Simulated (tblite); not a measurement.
# CH5AlFNSi (SMILES FC1N[SiH]1[AlH2]) at GFN1-xTB

Aim: the vertical singlet–triplet gap of CH5AlFNSi at GFN1-xTB, from 2 runs. 

Program for the calculation: tblite 0.8.0.

39 further runs of the same task are left out: 39 set aside as unsound or not needed.

## 1. Starting point

The species is CH5AlFNSi (10 atoms), meant as a singlet with charge 0. As SMILES, `FC1N[SiH]1[AlH2]`. Geometry: relaxed at PBE0-D4/def2-TZVP.

Bond lengths: F1–C2 1.374 Å, C2–N3 1.412 Å, C2–Si4 1.879 Å, N3–Si4 1.754 Å, Si4–Al5 2.432 Å, C2–H6 1.090 Å, N3–H7 1.008 Å, Si4–H8 1.485 Å, Al5–H9 1.586 Å, Al5–H10 1.588 Å. Some angles: F1–C2–N3 114.7°, F1–C2–Si4 122.1°, N3–C2–Si4 62.5°, C2–N3–Si4 71.9°, C2–Si4–N3 45.6°, C2–Si4–Al5 115.6°, N3–Si4–Al5 120.1°, F1–C2–H6 108.6°, N3–C2–H6 119.0°, Si4–C2–H6 122.8°.

## 2. Energy and gradient at GFN1-xTB

Input file xtb_job.py:

```python
import json
import numpy as np
from tblite.interface import Calculator

symbols = ["F", "C", "N", "Si", "Al", "H", "H", "H", "H", "H"]
numbers = np.array([9, 6, 7, 14, 13, 1, 1, 1, 1, 1])
positions = np.array([
    [-0.502500, -2.278900, 1.502900],
    [0.110900, -1.184000, 0.944600],
    [0.663300, -1.405600, -0.335800],
    [-0.642000, -0.245900, -0.499000],
    [-0.154900, 2.135500, -0.571300],
    [0.721200, -0.701600, 1.707600],
    [1.656700, -1.308300, -0.478500],
    [-1.830200, -0.853400, -1.150600],
    [-1.205000, 3.203400, -1.091700],
    [1.265800, 2.587600, -0.025000],
]) / 0.5291772  # angstrom to bohr

calc = Calculator("GFN1-xTB", numbers, positions, charge=0, uhf=0)
calc.set("accuracy", 0.1)
calc.add("spin-polarization", 1.0)
result = calc.singlepoint()

print(f"Total energy: {result.get('energy') * 27.211386:.8f} eV")
eps = np.atleast_2d(result.get("orbital-energies")) * 27.211386
occ = np.atleast_2d(result.get("orbital-occupations"))
filled = occ.sum(axis=0) if eps.shape[0] == 1 else occ[0]
homo = np.nonzero(filled > 0.5)[0].max()
print("  MO   occupation   energy/eV")
for i in range(max(0, homo - 4), min(eps.shape[1], homo + 5)):
    print(f"{i + 1:4d} {filled[i]:10.4f} {eps[0, i]:12.4f}")
mu = result.get("dipole") * 2.541746
print(f"|mu|: {np.linalg.norm(mu):.4f} D, components " + " ".join(f"{c:.4f}" for c in mu))
q = result.get("charges")
g = result.get("gradient")
print("atom     charge      dE/dx        dE/dy        dE/dz   (Eh/bohr)")
for i, s in enumerate(symbols):
    print(f"{s:<2}{i + 1:<3} {q[i]:9.4f} {g[i, 0]:12.7f} {g[i, 1]:12.7f} {g[i, 2]:12.7f}")
print(f"gradient norm {np.linalg.norm(g):.6f} Eh/bohr")
out = {k: np.asarray(result.get(k)).tolist() for k in ("energy", "gradient", "charges", "dipole", "orbital-energies", "orbital-occupations")}
out.update(symbols=symbols, positions=(positions * 0.529177210903).tolist())
json.dump(out, open("results.json", "w"))
```

Run with:

```console
$ python xtb_job.py
```

The program printed:

```text
------------------------------------------------------------
  cycle        total energy    energy error   density error
------------------------------------------------------------
      1     -16.12750413089  -1.6226290E+01   3.6134743E-01
      2     -16.22960382205  -1.0209969E-01   1.8680254E-01
      3     -16.23269116421  -3.0873422E-03   6.6739014E-02
      4     -16.23321435525  -5.2319104E-04   1.1081800E-02
      5     -16.23370541275  -4.9105750E-04   3.5994277E-03
      6     -16.23375731151  -5.1898758E-05   8.5518627E-04
      7     -16.23375832167  -1.0101646E-06   2.3787697E-04
      8     -16.23375842930  -1.0762811E-07   2.0864025E-05
      9     -16.23375843038  -1.0809345E-09   6.8504992E-06
     10     -16.23375843054  -1.6095214E-10   2.7882956E-06
     11     -16.23375843057  -2.8954616E-11   4.0685313E-07
------------------------------------------------------------

 total:                                   0.020 sec
Total energy: -441.74306689 eV
  MO   occupation   energy/eV
  10     1.0000     -12.7503
  11     1.0000     -12.5385
  12     1.0000     -12.0967
  13     1.0000     -11.1437
  14     1.0000     -10.5841
  15     0.0000      -7.1880
  16     0.0000      -6.1639
  17     0.0000      -5.6570
  18     0.0000      -4.8412
|mu|: 4.0561 D, components 1.1693 3.6068 -1.4407
atom     charge      dE/dx        dE/dy        dE/dz   (Eh/bohr)
F 1     -0.2924   -0.0033576    0.0098148   -0.0020921
C 2      0.2534    0.0261070   -0.0217946   -0.0262684
N 3     -0.4358   -0.0104350   -0.0043766    0.0372503
Si4      0.2386    0.0049170   -0.0113319    0.0041263
Al5      0.3248    0.0017154    0.0092108    0.0011144
H 6      0.0148   -0.0094551    0.0056613   -0.0062476
H 7      0.2168   -0.0049738    0.0108654   -0.0051709
H 8     -0.0393   -0.0037342    0.0049669   -0.0021330
H 9     -0.1388   -0.0049423   -0.0001404   -0.0021793
H 10    -0.1422    0.0041585   -0.0028757    0.0016002
gradient norm 0.064524 Eh/bohr
```

Run time: 0.33 s. Hardware: 1 thread of Intel Xeon at 2.70GHz, shared host.

## 3. The triplet at the same level

Input file calc.py:

```python
import json
import numpy as np
from tblite.interface import Calculator

symbols = ["F", "C", "N", "Si", "Al", "H", "H", "H", "H", "H"]
numbers = np.array([9, 6, 7, 14, 13, 1, 1, 1, 1, 1])
positions = np.array([  # bohr
    [-0.949587, -4.306497, 2.840069],
    [0.209571, -2.237436, 1.785035],
    [1.253455, -2.656199, -0.634570],
    [-1.213204, -0.464684, -0.942973],
    [-0.292719, 4.035510, -1.079601],
    [1.362870, -1.325832, 3.226896],
    [3.130709, -2.472329, -0.904234],
    [-3.458577, -1.612692, -2.174319],
    [-2.277120, 6.053549, -2.063014],
    [2.392015, 4.889855, -0.047243],
])

xtb = Calculator("GFN1-xTB", numbers, positions, charge=0, uhf=2)
xtb.set("accuracy", 0.1)
xtb.add("spin-polarization", 1.0)
res = xtb.singlepoint()

print(f"total energy: {res.get('energy'):.8f} Eh")
eps = np.atleast_2d(res.get("orbital-energies")) * 27.211386
occ = np.atleast_2d(res.get("orbital-occupations"))
filled = occ.sum(axis=0) if eps.shape[0] == 1 else occ[0]
homo = np.nonzero(filled > 0.5)[0].max()
print(f"HOMO {eps[0, homo]:.4f} eV")
if homo + 1 < eps.shape[1]:
    print(f"LUMO {eps[0, homo + 1]:.4f} eV, gap {eps[0, homo + 1] - eps[0, homo]:.4f} eV")
mu = res.get("dipole") * 2.541746
print(f"Dipole moment: {np.linalg.norm(mu):.4f} D, components " + " ".join(f"{c:.4f}" for c in mu))
q = res.get("charges")
g = res.get("gradient")
print("atom     charge      dE/dx        dE/dy        dE/dz   (Eh/bohr)")
for i, s in enumerate(symbols):
    print(f"{s:<2}{i + 1:<3} {q[i]:9.4f} {g[i, 0]:12.7f} {g[i, 1]:12.7f} {g[i, 2]:12.7f}")
print(f"gradient norm {np.linalg.norm(g):.6f} Eh/bohr")
out = {k: np.asarray(res.get(k)).tolist() for k in ("energy", "gradient", "charges", "dipole", "orbital-energies", "orbital-occupations")}
out.update(symbols=symbols, positions=(positions * 0.529177210903).tolist())
json.dump(out, open("results.json", "w"))
```

Run with:

```console
$ python calc.py
```

The program printed:

```text
------------------------------------------------------------
  cycle        total energy    energy error   density error
------------------------------------------------------------
      1     -15.98245708116  -1.6081243E+01   3.8619609E-01
      2     -16.08168935551  -9.9232274E-02   2.2074771E-01
      3     -16.06854590183   1.3143454E-02   1.0666479E-01
      4     -16.09607827137  -2.7532370E-02   5.4293264E-02
      5     -16.10170370164  -5.6254303E-03   3.4889460E-02
      6     -16.10661495274  -4.9112511E-03   1.4233939E-02
      7     -16.10674396272  -1.2900997E-04   6.1063262E-03
      8     -16.10684470983  -1.0074711E-04   2.9331907E-03
      9     -16.10684660186  -1.8920357E-06   2.0695091E-03
     10     -16.10685740396  -1.0802096E-05   8.5446352E-04
     11     -16.10685903718  -1.6332196E-06   3.2319629E-04
     12     -16.10685934291  -3.0572839E-07   1.3929054E-04
     13     -16.10685938014  -3.7236024E-08   6.0185780E-05
     14     -16.10685939275  -1.2604215E-08   2.0223972E-05
     15     -16.10685939468  -1.9304593E-09   4.0874699E-06
     16     -16.10685939474  -6.5870864E-11   1.1576824E-06
------------------------------------------------------------

 total:                                   0.016 sec
total energy: -16.10685939 Eh
HOMO -7.2001 eV
LUMO -5.9783 eV, gap 1.2218 eV
Dipole moment: 3.2700 D, components 2.8186 1.3659 0.9397
atom     charge      dE/dx        dE/dy        dE/dz   (Eh/bohr)
F 1     -0.2512   -0.0029844   -0.0034870    0.0039400
C 2      0.3246   -0.0229921    0.0232564   -0.0389628
N 3     -0.4350   -0.0020998    0.0162702    0.0063429
Si4      0.1512    0.0362640   -0.0612757    0.0466601
Al5      0.2478    0.0064979    0.0112425   -0.0030394
H 6      0.0290   -0.0043371    0.0026442   -0.0061966
H 7      0.2252   -0.0047624    0.0033872   -0.0079898
H 8     -0.0349   -0.0053686    0.0024810   -0.0023723
H 9     -0.1249   -0.0050665    0.0042619   -0.0008289
H 10    -0.1318    0.0048489    0.0012192    0.0024468
gradient norm 0.103134 Eh/bohr
```

Wall time 0.2 s (1 thread of Intel Xeon at 2.70GHz, shared host).

## 4. Results

Level: GFN1-xTB.

| quantity | value |
| --- | --- |
| singlet: total energy | -16.23376 Eh |
| singlet: dipole moment | 4.06 D |
| singlet: HOMO energy | -10.58 eV |
| singlet: LUMO energy | -7.19 eV |
| singlet: HOMO–LUMO gap | 3.40 eV |
| singlet: largest force on an atom | 2.210 eV/Å |
| triplet: total energy | -16.10686 Eh |
| triplet: dipole moment | 3.27 D |
| triplet: HOMO energy (as the program lists it) | -7.20 eV |
| triplet: LUMO energy (as the program lists it) | -5.98 eV |
| triplet: largest force on an atom | 4.378 eV/Å |
| vertical energy of the triplet above the singlet | 3.453 eV |

**Reading.** At this shape the triplet lies 3.45 eV (80 kcal/mol) above the singlet. The largest force (singlet) is 2.21 eV/Å: the shape isn't a stationary point for this species at this level. Mulliken charges (singlet) run from -0.44 on N3 to +0.32 on Al5.
